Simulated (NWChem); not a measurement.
Molecule: pyrazole (C3H4N2); SMILES c1cn[nH]c1

Computed with NWChem. Pople sets run with spherical d functions. STO-3G and 3-21G are far too small for this property and stand as cheap habits. Structure relaxed at the PBE0/def2-SVP level. Vertical excitations in the gas phase; the lowest state need not have the same character in each row.

| level | basis functions | lowest excitation, singlet (eV) | oscillator strength of that lowest state | orbital gap (eV) |
|---|---|---|---|---|
| PBE/3-21G, TDA | 53 | 6.50 | 0.007 | 5.92 |
| PBE/6-31G*, TDA | 78 | 6.69 | 0.006 | 5.74 |
| PBE/6-31+G*, TDA | 98 | ___ | 0.005 | 5.62 |
| PBE/def2-SVP, TDA | 90 | 6.52 | 0.005 | 5.71 |
| PBE/def2-SVPD, TDA | 132 | 6.34 | 0.004 | 5.60 |

Q: Fill in the missing entries.

A: 
- PBE/6-31+G*, TDA, lowest excitation, singlet (eV): 5.77
